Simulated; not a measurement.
# Sn: a trial structure relaxed, part 2 of 2

Aim: relax Sn from this start, Si type (Ia-3, No. 206), and see where it ends.

DFT PBE, scalar-relativistic, plane waves, PAW. Earlier steps stand in the parts before.

## (4) Relaxing cell and atoms

input.yaml reads:

```yaml
crystal:
  lattice:
    - [-4.049818125, 4.049818125, 4.049818125]
    - [4.049818125, -4.049818125, 4.049818125]
    - [4.049818125, 4.049818125, -4.049818125]
  atoms:
    - { symbol: Sn, position: [0.20597678, 0.20597678, 0.20597678] }
    - { symbol: Sn, position: [0.5, 0.0, 0.29402322] }
    - { symbol: Sn, position: [0.29402322, 0.5, 0.0] }
    - { symbol: Sn, position: [0.0, 0.29402322, 0.5] }
    - { symbol: Sn, position: [0.79402322, 0.79402322, 0.79402322] }
    - { symbol: Sn, position: [0.5, 0.0, 0.70597678] }
    - { symbol: Sn, position: [0.70597678, 0.5, 0.0] }
    - { symbol: Sn, position: [0.0, 0.70597678, 0.5] }
basis:
  ecutwfc: 420
kpoints:
  mp_grid: { grid: [8, 8, 8] }
hamiltonian:
  xc: pbe
scf:
  occupations: { method: gaussian, width: 0.1 }
output:
  forces: true
  stress: true
  eigenvalues: true
relax:
  adjacent_minimum: "off"
  f_tol: 0.01
  max_steps: 80
  cell: { stress_tol: 0.05 }
```

Output, cut to the lines that bear on the results:

```text
Warning: RAYON_NUM_THREADS=1 ignored (pool sized by the plan → 1); use --threads N
[...]
Pseudopotentials: kind: paw
Pseudopotential: Sn, paw, valence charge 14, recommended cutoff 420 eV (normal), Sn.paw
Functional definition: PBE
[...]
Crystal: 8 atoms, lattice volume = 265.685 Å³
Basis set: ecut = 420 eV, 5233 PW (Γ), exchange–correlation on 96×96×96 points (8 copies of the dense FFT grid, shifted against one another)
Bands: 68, of which v1, the nominal top of the filled ones, is band 56 counted from 1 (55 counted from 0)
Symmetry: 24 space group operations
Space group: Ia-3 (ITA 206), of the structure as read, at distance tolerance 6.4e-5 Å
k-points: 35 of 512
[...]
SCF iter   1: F=—  HF=-48193.027702 eV  |F-HF|=—  |Δ(HF+E_count)|=         —  Δρ=1.13e-3  dr2=4.15e-3  ethr=1.77e-3  ⟨swp⟩=6.5  Hψ=9785  notcnv=0  defer=4
[...]
--- Relaxed structure (2 steps of the walk, 2 accepted, 1 SCFs on fresh bases) ---
  F+E_penalty+E_count = -48193.02353602 eV   max|allowed force component| = 6.322e-3 eV/Å   (the final SCF, on the basis selected at the relaxed cell)
  cell:  # Å, volume = 266.8071 Å³
    - [-4.055512909296802, 4.055512909296802, 4.055512909296802]
    - [4.055512909296802, -4.055512909296802, 4.055512909296802]
    - [4.055512909296802, 4.055512909296802, -4.055512909296802]
  atoms:
    - { symbol: Sn, position: [0.20524787627848676, 0.20524787627848676, 0.20524787627848676] }
    - { symbol: Sn, position: [0.5, 0.0, 0.29475212372151316] }
    - { symbol: Sn, position: [0.29475212372151316, 0.5, 0.0] }
    - { symbol: Sn, position: [0.0, 0.29475212372151316, 0.5] }
    - { symbol: Sn, position: [0.7947521237215132, 0.7947521237215132, 0.7947521237215132] }
    - { symbol: Sn, position: [0.49999999999999994, 0.0, 0.7052478762784866] }
    - { symbol: Sn, position: [0.7052478762784866, 0.49999999999999994, 0.0] }
    - { symbol: Sn, position: [0.0, 0.7052478762784866, 0.49999999999999994] }
```

Run time: 1.9 min. Hardware: 1 thread of an Arm CPU, shared host; peak memory 0.74 GiB.

The steps of the relaxation:

```csv
step,energy from step 1 (eV/cell),largest force component (eV/Å),pressure (GPa),volume (Å³)
1,0.0000,0.0116,0.08,265.68
2,-0.0002,0.0063,-0.03,266.81
3,-0.0004,0.0063,-0.03,266.81
```

Step 1 is the start. Step 3 repeats the geometry before it on a plane-wave basis chosen anew for that cell, so its energy need not be comparable with the rows above.

Lengths and angles in the start's conventional setting:

|  | before | after | change |
| --- | --- | --- | --- |
| a (Å) | 8.100 | 8.111 | +0.1 % |
| b (Å) | 8.100 | 8.111 | +0.1 % |
| c (Å) | 8.100 | 8.111 | +0.1 % |
| volume (Å³/atom) | 33.21 | 33.35 | +0.4 % |
| shortest distance (Å) | 2.890 | 2.883 | -0.2 % |
| space group (0.01 Å) | Ia-3 | Ia-3 | same |

The run keeps the 24 symmetry operations of the start, so it could not have lowered the symmetry.

## (5) Results

What follows sums up all 2 parts. Changes of volume or cell count from the first structure of part 1.

```
           quantity                                                                      value
cell (conventional)  a = 8.111 Å, b = 8.111 Å, c = 8.111 Å, α = 90.00°, β = 90.00°, γ = 90.00°
        space group                                                             Ia-3 (No. 206)
             volume                                                              33.35 Å³/atom
    gap on the mesh                                                               none (metal)
```

What this shows: The space group stayed Ia-3, and from the first guess the volume went from 39.17 to 33.35 Å³/atom.
